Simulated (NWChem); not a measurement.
Molecule: tert-butylamine (C₄H₁₁N); SMILES CC(C)(C)N

```xyz
16

C      1.5184     0.1979     0.0000
C     -0.0111    -0.0152     0.0000
C     -0.6256     0.6179    -1.2587
C     -0.6256     0.6179     1.2587
N     -0.3831    -1.4434     0.0000
H      1.7910     1.2745     0.0000
H      1.9786    -0.2652     0.8981
H      1.9786    -0.2652    -0.8981
H     -1.7209     0.4528    -1.2738
H     -0.4287     1.7080    -1.2983
H     -0.1990     0.1636    -2.1779
H     -1.7209     0.4528     1.2738
H     -0.1990     0.1636     2.1779
H     -0.4287     1.7080     1.2983
H      0.0471    -1.8997     0.8174
H      0.0471    -1.8997    -0.8174
```
Atoms are numbered in this order, from 1.

Program: NWChem. Pople sets run with spherical d functions. Structure relaxed at the PBE-D3(BJ)/def2-SVP level. Ions are spin-unrestricted doublets at the neutral geometry; other ion states weren't tried. Functional: LC-ωPBE (HJS hole) with 6-31G*; rows give the range parameter ω in 1/bohr.

For range parameter (1/bohr) 0.10:

| Quantity | Result |
|---|---|
| −ε(HOMO) (eV) | 6.46 |

Q: How do the values read with range parameter (1/bohr) 0.05 instead?

A: The −ε(HOMO) (eV) is 5.73.
